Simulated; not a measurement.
# Si18CN23: the cost of one run

Program: an electronic-structure code. Level of theory: DFT, PBE, plane-wave PAW, default files, scalar-relativistic, as far as a step names no other. These are calculated values, not measurements.

### Step 1. The starting structure

Symmetry: P-6, No. 174, hexagonal system. Conventional cell: a = 7.604 Å, b = 7.604 Å, c = 8.719 Å, α = 90.00°, β = 90.00°, γ = 120.00°. Si (site symmetry m) is surrounded by 1 C at 1.73 Å and 3 N at 1.74 Å. Si (site symmetry 1) is surrounded by 4 N at 1.73 to 1.74 Å. Si (site symmetry m) is surrounded by 4 N at 1.73 to 1.74 Å. N (site symmetry m) is surrounded by 3 Si at 1.74 Å. Around N (site symmetry 1) lie 3 Si at 1.74 Å. Only part of the 12 independent sites is listed.

Coordinates:

```
CELL_PARAMETERS angstrom
7.60440 0.00000 0.00000
-3.80220 6.58560 0.00000
0.00000 0.00000 8.71890
ATOMIC_POSITIONS crystal
Si 0.76848 0.17456 0.08333
Si 0.76848 0.17456 0.41667
Si 0.76848 0.17456 0.75000
Si 0.59392 0.76848 0.25000
Si 0.59392 0.76848 0.58333
Si 0.59392 0.76848 0.91667
Si 0.82544 0.59392 0.08333
Si 0.82544 0.59392 0.41667
Si 0.82544 0.59392 0.75000
Si 0.23152 0.82544 0.25000
Si 0.23152 0.82544 0.58333
Si 0.23152 0.82544 0.91667
Si 0.40608 0.23152 0.08333
Si 0.40608 0.23152 0.41667
Si 0.40608 0.23152 0.75000
Si 0.17456 0.40608 0.25000
Si 0.17456 0.40608 0.58333
Si 0.17456 0.40608 0.91667
N 0.03050 0.33024 0.08333
N 0.03050 0.33024 0.41667
N 0.03050 0.33024 0.75000
N 0.70026 0.03050 0.25000
N 0.70026 0.03050 0.58333
N 0.70026 0.03050 0.91667
N 0.66976 0.70026 0.08333
N 0.66976 0.70026 0.41667
N 0.66976 0.70026 0.75000
N 0.96950 0.66976 0.25000
N 0.96950 0.66976 0.58333
N 0.96950 0.66976 0.91667
N 0.29974 0.96950 0.08333
N 0.29974 0.96950 0.41667
N 0.29974 0.96950 0.75000
N 0.33024 0.29974 0.25000
N 0.33024 0.29974 0.58333
N 0.33024 0.29974 0.91667
C 0.66667 0.33333 0.08333
N 0.66667 0.33333 0.41667
N 0.66667 0.33333 0.75000
N 0.33333 0.66667 0.25000
N 0.33333 0.66667 0.58333
N 0.33333 0.66667 0.91667
```

Atom 37 of the input is the impurity.

### Step 2. First run, atoms as given

input.yaml

```yaml
crystal:
  lattice:
    - [7.6044, 0.0, 0.0]
    - [-3.8022, 6.5856035805, 0.0]
    - [0.0, 0.0, 8.7189]
  atoms:
    - { symbol: Si, position: [0.768477, 0.174557, 0.0833333333] }
    - { symbol: Si, position: [0.768477, 0.174557, 0.4166666667] }
    - { symbol: Si, position: [0.768477, 0.174557, 0.75] }
    - { symbol: Si, position: [0.59392, 0.768477, 0.25] }
    - { symbol: Si, position: [0.59392, 0.768477, 0.5833333333] }
    - { symbol: Si, position: [0.59392, 0.768477, 0.9166666667] }
    - { symbol: Si, position: [0.825443, 0.59392, 0.0833333333] }
    - { symbol: Si, position: [0.825443, 0.59392, 0.4166666667] }
    - { symbol: Si, position: [0.825443, 0.59392, 0.75] }
    - { symbol: Si, position: [0.231523, 0.825443, 0.25] }
    - { symbol: Si, position: [0.231523, 0.825443, 0.5833333333] }
    - { symbol: Si, position: [0.231523, 0.825443, 0.9166666667] }
    - { symbol: Si, position: [0.40608, 0.231523, 0.0833333333] }
    - { symbol: Si, position: [0.40608, 0.231523, 0.4166666667] }
    - { symbol: Si, position: [0.40608, 0.231523, 0.75] }
    - { symbol: Si, position: [0.174557, 0.40608, 0.25] }
    - { symbol: Si, position: [0.174557, 0.40608, 0.5833333333] }
    - { symbol: Si, position: [0.174557, 0.40608, 0.9166666667] }
    - { symbol: "N", position: [0.0305, 0.33024, 0.0833333333] }
    - { symbol: "N", position: [0.0305, 0.33024, 0.4166666667] }
    - { symbol: "N", position: [0.0305, 0.33024, 0.75] }
    - { symbol: "N", position: [0.70026, 0.0305, 0.25] }
    - { symbol: "N", position: [0.70026, 0.0305, 0.5833333333] }
    - { symbol: "N", position: [0.70026, 0.0305, 0.9166666667] }
    - { symbol: "N", position: [0.66976, 0.70026, 0.0833333333] }
    - { symbol: "N", position: [0.66976, 0.70026, 0.4166666667] }
    - { symbol: "N", position: [0.66976, 0.70026, 0.75] }
    - { symbol: "N", position: [0.9695, 0.66976, 0.25] }
    - { symbol: "N", position: [0.9695, 0.66976, 0.5833333333] }
    - { symbol: "N", position: [0.9695, 0.66976, 0.9166666667] }
    - { symbol: "N", position: [0.29974, 0.9695, 0.0833333333] }
    - { symbol: "N", position: [0.29974, 0.9695, 0.4166666667] }
    - { symbol: "N", position: [0.29974, 0.9695, 0.75] }
    - { symbol: "N", position: [0.33024, 0.29974, 0.25] }
    - { symbol: "N", position: [0.33024, 0.29974, 0.5833333333] }
    - { symbol: "N", position: [0.33024, 0.29974, 0.9166666667] }
    - { symbol: C, position: [0.6666666667, 0.3333333333, 0.0833333333] }
    - { symbol: "N", position: [0.6666666667, 0.3333333333, 0.4166666667] }
    - { symbol: "N", position: [0.6666666667, 0.3333333333, 0.75] }
    - { symbol: "N", position: [0.3333333333, 0.6666666667, 0.25] }
    - { symbol: "N", position: [0.3333333333, 0.6666666667, 0.5833333333] }
    - { symbol: "N", position: [0.3333333333, 0.6666666667, 0.9166666667] }
total_charge: -1
kpoints:
  mp_grid: { grid: [3, 3, 2] }
scf:
  occupations: { method: fermi_dirac, width: 0.01 }
hamiltonian:
  xc: pbe
  pseudopotentials: { kind: paw }
output:
  forces: true
  stress: true
  populations: true
  efg:
    quadrupole_moments_barn: { "N": 0.02044 }
    contact_densities: true
```

Started as:

```
dft run input.yaml --threads 1 --pin off --max-ram 3072MiB --backend cpu --events-out ev --progress --plain --runs-dir out
```

What time and memory should one allow on 1 thread of Intel Xeon 6975P-C (Granite Rapids), shared host?

About 31 s, with a peak of 0.85 GiB.
